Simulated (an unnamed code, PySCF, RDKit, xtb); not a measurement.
# C2SSe: from the formula to a structure

Task: start from the formula C2SSe, draw up candidate structures, narrow them down in stages, and characterise the one that lies lowest at 600 K.

The funnel: GFN2-xTB relaxations, single points with a density functional, relaxations at PBE0-D3(BJ)/def2-SVP, harmonic vibrations, and a last energy at a higher level. All values are calculated.

7 further runs of the same task are left out: 7 set aside as unsound or not needed.

### 1 Possible bonding patterns

A program enumerates the bonding patterns with one Lewis structure each (two rings at most, one unusual centre or charged pair), with their diastereomers. O–O, O–halogen and N–halogen bonds and N–N–N chains are not drawn. That gives 3 candidates.

```csv
label,SMILES,spin
c295,[C]=C1S[Se]1,triplet
c532,S=C=C=[Se],singlet
c661,[C]=C1S[Se]1,singlet
```

Candidates are built by distance geometry, with a force field where one applies, in up to four conformers (letters a to d). 10 starts with atoms placed at random are added, to find patterns that the rules miss.

### 2 First filter: tight binding

All 13 starts are relaxed the same way. One of them, c093 (atoms placed at random), in full:

The input, start.xyz:

```xyz
4
c093
C      1.634000    -0.489860     0.070950
C      0.275770    -0.376880     1.442470
S      0.322950     0.133510    -0.675940
Se    -0.930150    -1.468200    -0.648050
```

Started as:

```bash
$ xtb start.xyz --gfn 2 --opt
```

Output, shortened:

```text
* xtb version 6.7.1
[...]
          :  # basis functions                  28          :
[...]
          :  # electrons                        20          :
[...]
          :  Hamiltonian                  GFN2-xTB          :
[...]
          :  net charge                          0          :
          :  unpaired electrons                  0          :
[...]
   *** convergence criteria satisfied after 17 iterations ***
[...]
   *** GEOMETRY OPTIMIZATION CONVERGED AFTER 46 ITERATIONS ***
[...]
   *** convergence criteria satisfied after 3 iterations ***
[...]
         ::                     SUMMARY                     ::
         :::::::::::::::::::::::::::::::::::::::::::::::::::::
         :: total energy             -10.540347305785 Eh    ::
         :: gradient norm              0.000752138904 Eh/a0 ::
         :: HOMO-LUMO gap              1.896490346313 eV    ::
         ::.................................................::
         :: SCC energy               -10.633446942880 Eh    ::
         :: -> isotropic ES           -0.005390420983 Eh    ::
         :: -> anisotropic ES          0.002083010133 Eh    ::
         :: -> anisotropic XC          0.008126137712 Eh    ::
         :: -> dispersion             -0.003587888866 Eh    ::
         :: repulsion energy           0.093099637095 Eh    ::
         :: add. restraining           0.000000000000 Eh    ::
         :: total charge              -0.000000000000 e     ::
         :::::::::::::::::::::::::::::::::::::::::::::::::::::
[...]
        10        2.0000           -0.4002825             -10.8922 (HOMO)
        11                         -0.3305878              -8.9958 (LUMO)
[...]
     #   Z          covCN         q      C6AA      α(0)
     1   6 C        1.726    -0.165    36.108     9.724
     2   6 C        2.903     0.070    26.430     8.430
     3  16 S        1.945     0.007   140.763    19.969
     4  34 Se       2.651     0.088   232.819    26.587
[...]
     #   Z sym  total        # sym  WBO       # sym  WBO       # sym  WBO
 ---------------------------------------------------------------------------
     1   6 C    2.935 --     2 C    2.136     4 Se   0.588     3 S    0.210
     2   6 C    3.824 --     1 C    2.136     3 S    1.053     4 Se   0.635
     3  16 S    2.412 --     4 Se   1.149     2 C    1.053     1 C    0.210
     4  34 Se   2.372 --     3 S    1.149     2 C    0.635     1 C    0.588
 ---------------------------------------------------------------------------
[...]
molecular dipole:
                 x           y           z       tot (Debye)
 q only:       -0.386       0.033      -0.346
   full:       -0.490       0.225      -0.638       2.123
molecular quadrupole (traceless):
[...]
          | TOTAL ENERGY              -10.540347305785 Eh   |
          | GRADIENT NORM               0.000752138904 Eh/α |
          | HOMO-LUMO GAP               1.896490346313 eV   |
           -------------------------------------------------
[...]
```

### 3 The minima found


```csv
label,start,SMILES after,spin,energy (kcal/mol),note
c532a,drawn and random,S=C=C=[Se],singlet,0.0,
c639,random,S=C=C=[Se],singlet,0.2,
c875,random,[Se]=c1[c-][s+]1,singlet,38.9,
c377,random and drawn,[C][C]1[S][Se]1 ‡,singlet,47.3,
c845,random,[C][C][Se][S] ‡,singlet,52.9,
c295a,drawn,[C]#C[S]=[Se],triplet,53.8,bonds changed
c589,random,[C]12[C]3[S]1[Se]23 ‡,singlet,57.6,
c348,random,[C]1[S][C][Se]1 ‡,singlet,67.5,
```

‡ marks the bonded skeleton alone, with all bonds drawn single: no Lewis structure was assigned that passes a check against the bond lengths.

GFN2-xTB has no spin polarisation, so it can't rank spin states and is rough for open shells.

### 4 Screening with a density functional

A choice of the minima (the low ones first, few conformers of a pattern, up to a cap) and the lowest that fell apart get a single point at r2SCAN-D4/def2-SVP on the tight-binding geometry, and one at HF/STO-3G for comparison. The lowest singlets are also tried as triplets at the same geometry (label ending in t). The first, c532a:

The input, input.yaml:

```yaml
crystal:
  periodic: [false, false, false]
  atoms:
    - {symbol: C, position_ang: [-0.884682, -2.054367, -0.545465]}
    - {symbol: C, position_ang: [0.061044, -1.307893, -0.883539]}
    - {symbol: S, position_ang: [-2.084423, -2.999462, -0.108852]}
    - {symbol: Se, position_ang: [1.369916, -0.285426, -1.348716]}
basis:
  gaussian:
    orbitals: def2-SVP
total_charge: 0
hamiltonian:
  xc: {name: r2SCAN}
  dispersion: d4
scf:
  lower_state_search: off
```

Started as:

```bash
$ dft run input.yaml --threads 1 --pin off --max-ram 2610MiB --events-out events.jsonl --progress --plain --runs-dir runs
```

Output, shortened:

```text
Warning: RAYON_NUM_THREADS=1 ignored (pool sized by the plan → 1); use --threads N
Functional definition: r2SCAN
  name "r2SCAN"
[...]
867 factors; their error is unknown
[...]
mean field -78241.21122152 eV, -2875.3114785931 hartree, gradient 2.2e-6 eV, S^2 0.000000; 0 other end points of the search recorded, 0 dependent functions left out
reference -78241.21122779 eV, -2875.3114788237 hartree; 31, 31 occupied and 47, 47 virtual orbitals, 867 factors
Total energy: -78241.23769570 eV, -2875.3124515013 hartree
Checks for a lower state left out: stability, starts, cluster_reference, orbital_swaps, neighbouring_geometries, increment
```

Run time: 11 s. Hardware: 1 thread of Intel Xeon Platinum 8375C at 2.90GHz (Ice Lake), shared host.

Relative energies in kcal/mol, each column from its lowest structure that stays in one piece:

```csv
label,SMILES,spin,GFN2-xTB,HF/STO-3G,r2SCAN-D4/def2-SVP
c532at,S=C=C=[Se],triplet,–,–,0.0
c532a,S=C=C=[Se],singlet,0.0,0.0,17.3
c639,S=C=C=[Se],singlet,0.2,0.3,17.5
c875,[Se]=c1[c-][s+]1,singlet,38.9,31.8,51.6
c875t,[Se]=c1[c-][s+]1,triplet,–,–,57.9
c377,[C][C]1[S][Se]1 ‡,singlet,47.3,40.8,77.2
```

‡ marks the bonded skeleton alone, with all bonds drawn single: no Lewis structure was assigned that passes a check against the bond lengths.

### 5 Relaxing the best candidates

3 candidates are relaxed at PBE0-D3(BJ)/def2-SVP (chosen among the lowest in one piece, with other spins of them). The first, c532at:

The input, input.yaml:

```yaml
basis:
  gaussian:
    orbitals: def2-SVP
crystal:
  periodic: [false, false, false]
  atoms:
    - {symbol: C, position_ang: [-0.884682, -2.054367, -0.545465]}
    - {symbol: C, position_ang: [0.061044, -1.307893, -0.883539]}
    - {symbol: S, position_ang: [-2.084423, -2.999462, -0.108852]}
    - {symbol: Se, position_ang: [1.369916, -0.285426, -1.348716]}
magnetization:
  spin_polarized: true
  initial_magnetization: 2
hamiltonian:
  xc: pbe0
  dispersion: d3bj
relax:
  f_tol: 0.003
```

Started as:

```bash
$ dft run input.yaml --threads 1 --pin off --max-ram 2610MiB --events-out events.jsonl --progress --plain --runs-dir runs
```

Output, shortened:

```text
Warning: RAYON_NUM_THREADS=1 ignored (pool sized by the plan → 1); use --threads N
[...]
Functional definition: PBE0
  name "PBE0"
[...]
827 factors; integrals over basis functions are off by at most 4.0e-4 eV
[...]
mean field -78229.81141593 eV, -2874.8925434647 hartree, gradient 2.8e-5 eV, S^2 2.017419; 2 other end points of the search recorded, 0 dependent functions left out
[...]
reference -78229.81143146 eV, -2874.8925440353 hartree; 32, 30 occupied and 46, 48 virtual orbitals, 827 factors
relax step   1: F+E_penalty+E_count = -78229.91048146 eV  Δ(F+E_penalty+E_count) = +0.000e0 eV  max|allowed force component| = 1.874e0 eV/Å  Δτ_max = 0.0000 Å  (41 SCF iters, accepted)
[...]
relax step   4: F+E_penalty+E_count = -78229.94220380 eV  Δ(F+E_penalty+E_count) = -2.678e-5 eV  max|allowed force component| = 8.058e-3 eV/Å  Δτ_max = 0.0008 Å  (27 SCF iters, accepted)
[...]
relax step   5: F+E_penalty+E_count = -78229.94221979 eV  Δ(F+E_penalty+E_count) = -1.599e-5 eV  max|allowed force component| = 1.740e-4 eV/Å  Δτ_max = 0.0016 Å  (29 SCF iters, accepted)
827 factors; integrals over basis functions are off by at most 4.6e-4 eV
[...]
mean field -78229.84329443 eV, -2874.8937149780 hartree, gradient 1.5e-5 eV, S^2 2.017072; 1 other end points of the search recorded, 0 dependent functions left out
[...]
reference -78229.84330996 eV, -2874.8937155488 hartree; 32, 30 occupied and 46, 48 virtual orbitals, 827 factors
Total energy: -78229.94223533 eV, -2874.8973509889 hartree
Atom 0 at    -0.894159    -2.062269    -0.538860 Å, force    -0.000035    -0.000045     0.000174 eV/Å
Atom 1 at     0.073166    -1.301998    -0.885929 Å, force     0.000107    -0.000096     0.000048 eV/Å
Atom 2 at    -2.086534    -2.999470    -0.110931 Å, force     0.000028     0.000101    -0.000148 eV/Å
Atom 3 at     1.369382    -0.283412    -1.350852 Å, force    -0.000100     0.000040    -0.000074 eV/Å
Dipole moment:     0.081389     0.063945    -0.029179 e Å
```

Wall time 24 s (1 thread of Intel Xeon Platinum 8375C at 2.90GHz (Ice Lake), shared host).

Energy change by step (eV): 0.0000, -0.0291, -0.0317, -0.0317, -0.0317.

After the run. Bond lengths: C1–C2 1.278 Å, C1–S3 1.576 Å, C2–Se4 1.713 Å. Angles: C1–C2–Se4 180.0°, C2–C1–S3 180.0°.

### 6 After refinement

```csv
label,spin,r2SCAN-D4/def2-SVP (kcal/mol),"PBE0-D3(BJ)/def2-SVP, relaxed (kcal/mol)",time,note
c532at,triplet,0.0,0.0,24 s,
c532a,singlet,17.3,16.1,12 s,
c639,singlet,17.5,16.1,18 s,same minimum as c532a
```

c532at: Bond lengths: C1–C2 1.278 Å, C1–S3 1.576 Å, C2–Se4 1.713 Å. Angles: C1–C2–Se4 180.0°, C2–C1–S3 180.0°.

c532a: Bond lengths: C1–C2 1.282 Å, C1–S3 1.576 Å, C2–Se4 1.713 Å. Angles: C1–C2–Se4 180.0°, C2–C1–S3 180.0°.

c639: Bond lengths: C1–C2 1.282 Å, C2–S3 1.576 Å, C1–Se4 1.713 Å. Angles: C1–C2–S3 180.0°, C2–C1–Se4 180.0°.

### 7 Are they minima? Harmonic frequencies

The lowest few in one piece go on as finalists. Harmonic vibrations at PBE0-D3(BJ)/def2-SVP test each finalist and give the zero-point energy and the thermal terms. The first, c532at:

The input, input.yaml:

```yaml
basis:
  gaussian: {orbitals: def2-SVP}
crystal:
  periodic: [false, false, false]
  atoms:
    - symbol: C
      position_ang: [0.000000, 0.000000, -0.673432]
    - symbol: C
      position_ang: [0.000000, 0.000000, 0.604921]
    - symbol: S
      position_ang: [0.000000, 0.000000, -2.249258]
    - symbol: Se
      position_ang: [0.000000, 0.000000, 2.317769]
magnetization: {spin_polarized: true, initial_magnetization: 2}
hamiltonian: {xc: pbe0, dispersion: d3bj}
scf: {lower_state_search: "off"}
phonons: {}
```

Started as:

```bash
$ dft run input.yaml --threads 1 --pin off --max-ram 2610MiB --events-out events.jsonl --progress --plain --runs-dir runs
```

Output, shortened:

```text
Warning: RAYON_NUM_THREADS=1 ignored (pool sized by the plan → 1); use --threads N
[... 2 set-up lines as earlier in the session ...]
[...]
830 factors; integrals over basis functions are off by at most 4.0e-4 eV
[...]
mean field -78229.84329614 eV, -2874.8937150408 hartree, gradient 5.7e-6 eV, S^2 2.017072; 0 other end points of the search recorded, 0 dependent functions left out
[...]
reference -78229.84331167 eV, -2874.8937156116 hartree; 32, 30 occupied and 46, 48 virtual orbitals, 830 factors
[...]
830 factors; integrals over basis functions are off by at most 4.0e-4 eV
mean field -78229.84327982 eV, -2874.8937144412 hartree, gradient 2.1e-6 eV, S^2 2.017072; 0 other end points of the search recorded, 0 dependent functions left out
[...]
reference -78229.84329535 eV, -2874.8937150120 hartree; 32, 30 occupied and 46, 48 virtual orbitals, 830 factors
[...]
830 factors; integrals over basis functions are off by at most 4.0e-4 eV
[...]
830 factors; integrals over basis functions are off by at most 4.1e-4 eV
mean field -78229.84313171 eV, -2874.8937089980 hartree, gradient 9.6e-7 eV, S^2 2.017065; 0 other end points of the search recorded, 0 dependent functions left out
[...]
reference -78229.84314724 eV, -2874.8937095687 hartree; 32, 30 occupied and 46, 48 virtual orbitals, 830 factors
Total energy: -78229.94223702 eV, -2874.8973510512 hartree
Atom 0 at     0.000000     0.000000    -0.673432 Å, force    -0.000000     0.000000    -0.000116 eV/Å
Atom 1 at     0.000000     0.000000     0.604921 Å, force     0.000000    -0.000000     0.000032 eV/Å
Atom 2 at     0.000000     0.000000    -2.249258 Å, force     0.000000     0.000000     0.000132 eV/Å
Atom 3 at     0.000000     0.000000     2.317769 Å, force    -0.000000     0.000000    -0.000049 eV/Å
Dipole moment:     0.000000    -0.000000     0.107538 e Å
Vibrations: 161.78 161.78 439.87 439.87 443.34 1130.24 1991.96 cm⁻¹, zero-point energy 0.295630 eV
Checks for a lower state left out: stability, starts, cluster_reference, orbital_swaps, neighbouring_geometries, increment
```

It took 49 s on 1 thread of Intel Xeon Platinum 8375C at 2.90GHz (Ice Lake), shared host.

### 8 Zero-point energy and free-energy terms

At 600 K and 1 atm, ideal gas, rigid rotor and harmonic oscillator:

```csv
label,SMILES,spin,point group,lowest mode (cm⁻¹),zero-point (kcal/mol),G − E (kcal/mol)
c532at,S=C=C=[Se],triplet,C∞v,162,6.8,-33.5
c532a,S=C=C=[Se],singlet,C∞v,155,6.8,-32.3
```

### 9 The final energy

Each finalist gets a single point at CCSD(T)/def2-TZVPP.

c532at, CCSD(T)/def2-TZVPP:

The input, input.yaml:

```yaml
crystal:
  periodic: [false, false, false]
  atoms:
    - {symbol: C, position_ang: [0.000000, 0.000000, -0.673432]}
    - {symbol: C, position_ang: [0.000000, 0.000000, 0.604921]}
    - {symbol: S, position_ang: [0.000000, 0.000000, -2.249258]}
    - {symbol: Se, position_ang: [0.000000, 0.000000, 2.317769]}
basis:
  gaussian: {orbitals: def2-TZVPP}
total_charge: 0
magnetization: {spin_polarized: true, initial_magnetization: 2}
correlation: {method: ccsd_t, frozen_orbitals: {C: 1, S: 5, Se: 9}}
scf: {omitted_lower_state_checks: [cluster_reference]}
```

Started as:

```bash
$ dft run input.yaml --threads 1 --pin off --max-ram 2610MiB --events-out events.jsonl --progress --plain --runs-dir runs
```

Output, shortened:

```text
Warning: RAYON_NUM_THREADS=1 ignored (pool sized by the plan → 1); use --threads N
Functional definition: HF
  name "HF"
[...]
963 factors; integrals over basis functions are off by at most 1.2e-3 eV
[...]
mean field -78180.34391678 eV, -2873.0746464012 hartree, gradient 3.7e-6 eV, S^2 2.144122; 2 other end points of the search recorded, 0 dependent functions left out
16 core orbitals not correlated: weight in the atoms' cores, before any rotation towards them, 1.000 or more for the frozen orbitals, at most 0.000 for the correlated occupied ones
reference -78180.34391678 eV, -2873.0746464012 hartree; 16, 14 occupied and 120, 122 virtual orbitals, 963 factors
second order -19.06308619 eV of doubles, -0.00000000 eV of singles
cycle   1  -18.71013261 eV  change    3.5e-1 eV  update   1.4e-1
[...]
cycle  13  -19.55123952 eV  change    6.8e-6 eV  update   2.8e-5
perturbative correction -1.17614061 eV, -0.0432223703 hartree
Total energy: -78201.07129691 eV, -2873.8363635717 hartree
Checks for a lower state left out: cluster_reference
```

Wall time 53 s (1 thread of Intel Xeon Platinum 8375C at 2.90GHz (Ice Lake), shared host); peak memory 1.5 GiB.

### 10 c532a at CCSD(T)/def2-TZVPP

The input, input.yaml:

```yaml
crystal:
  periodic: [false, false, false]
  atoms:
    - {symbol: C, position_ang: [0.000000, 0.000000, -0.675166]}
    - {symbol: C, position_ang: [0.000000, 0.000000, 0.606637]}
    - {symbol: S, position_ang: [0.000000, 0.000000, -2.251147]}
    - {symbol: Se, position_ang: [0.000000, 0.000000, 2.319677]}
basis:
  gaussian: {orbitals: def2-TZVPP}
correlation: {method: ccsd_t, frozen_orbitals: {C: 1, S: 5, Se: 9}}
```

Started as:

```bash
$ dft run input.yaml --threads 1 --pin off --max-ram 2610MiB --events-out events.jsonl --progress --plain --runs-dir runs
```

Output, shortened:

```text
Warning: RAYON_NUM_THREADS=1 ignored (pool sized by the plan → 1); use --threads N
[... 2 set-up lines as earlier in the session ...]
[...]
963 factors; integrals over basis functions are off by at most 1.2e-3 eV
[...]
mean field -78179.28305654 eV, -2873.0356605065 hartree, gradient 1.6e-6 eV, S^2 0.000000; 3 other end points of the search recorded, 0 dependent functions left out; unrestricted orbitals would lower it
16 core orbitals not correlated: weight in the atoms' cores, before any rotation towards them, 1.000 or more for the frozen orbitals, at most 0.000 for the correlated occupied ones
reference -78179.28305654 eV, -2873.0356605065 hartree; 15, 15 occupied and 121, 121 virtual orbitals, 963 factors
second order -19.96923329 eV of doubles, -0.00000000 eV of singles
cycle   1  -19.32909735 eV  change    6.4e-1 eV  update   1.5e-1
[...]
cycle  12  -20.20026997 eV  change   -2.0e-5 eV  update   5.6e-6
perturbative correction -1.26465865 eV, -0.0464753482 hartree
Total energy: -78200.74798516 eV, -2873.8244820839 hartree
```

It took 19 s on 1 thread of Intel Xeon Platinum 8375C at 2.90GHz (Ice Lake), shared host; peak memory 0.68 GiB.

For c532a the log finds that unrestricted Hartree-Fock orbitals lie lower, a sign to watch the closed-shell reference there.

### 11 Free energies and the winner

Energies in kcal/mol from c532at; G adds the thermal terms to the CCSD(T)/def2-TZVPP energy. The columns left of the relaxed level are at the tight-binding geometries.

```csv
label,SMILES,spin,r2SCAN-D4/def2-SVP,PBE0-D3(BJ)/def2-SVP,HF/def2-TZVPP,MP2/def2-TZVPP,CCSD(T)/def2-TZVPP,G,share at equilibrium,T1
c532at,S=C=C=[Se],triplet,0.0,0.0,0.0,0.0,0.0,0.0,99.9 %,0.029
c532a,S=C=C=[Se],singlet,17.3,16.1,24.5,3.6,7.5,8.7,0.1 %,0.016
```

Lowest found: c532at, `S=C=C=[Se]`, a triplet of point group C∞v. Bond lengths: C1–C2 1.278 Å, C1–S3 1.576 Å, C2–Se4 1.713 Å. Angles: C1–C2–Se4 180.0°, C2–C1–S3 180.0°.

```xyz
4

C     0.0000    0.0000   -0.6734
C     0.0000    0.0000    0.6049
S     0.0000    0.0000   -2.2493
Se    0.0000    0.0000    2.3178
```

### 12 Density, orbitals and dipole (PBE0/def2-TZVPD)

The input, input.yaml:

```yaml
basis:
  gaussian: {orbitals: def2-TZVPD}
crystal:
  periodic: [false, false, false]
  atoms:
    - {symbol: C, position_ang: [0.000000, 0.000000, -0.673432]}
    - {symbol: C, position_ang: [0.000000, 0.000000, 0.604921]}
    - {symbol: S, position_ang: [0.000000, 0.000000, -2.249258]}
    - {symbol: Se, position_ang: [0.000000, 0.000000, 2.317769]}
magnetization: {spin_polarized: true, initial_magnetization: 2}
hamiltonian: {xc: pbe0}
output: {forces: true, orbitals: {seedname: orbitals}}
```

Started as:

```bash
$ dft run input.yaml --threads 1 --pin off --max-ram 2610MiB --events-out events.jsonl --progress --plain --runs-dir runs
```

Output, shortened:

```text
Warning: RAYON_NUM_THREADS=1 ignored (pool sized by the plan → 1); use --threads N
[... 2 set-up lines as earlier in the session ...]
[...]
1116 factors; their error is unknown
[...]
mean field -78243.85865854 eV, -2875.4087701092 hartree, gradient 3.1e-5 eV, S^2 2.021068; 0 other end points of the search recorded, 0 dependent functions left out
[...]
reference -78243.85870209 eV, -2875.4087717095 hartree; 32, 30 occupied and 145, 147 virtual orbitals, 1116 factors
Total energy: -78243.85870209 eV, -2875.4087717095 hartree
Atom 0 at     0.000000     0.000000    -0.673432 Å, force     0.000000    -0.000000     0.214045 eV/Å
Atom 1 at     0.000000     0.000000     0.604921 Å, force    -0.000000    -0.000000    -0.512432 eV/Å
Atom 2 at     0.000000     0.000000    -2.249258 Å, force    -0.000000     0.000000     0.470385 eV/Å
Atom 3 at     0.000000     0.000000     2.317769 Å, force     0.000000     0.000000    -0.171999 eV/Å
Dipole moment:     0.000000     0.000000     0.104775 e Å
```

It took 12 s on 1 thread of Intel Xeon Platinum 8375C at 2.90GHz (Ice Lake), shared host; peak memory 0.54 GiB.

[end of part 1 of 2]
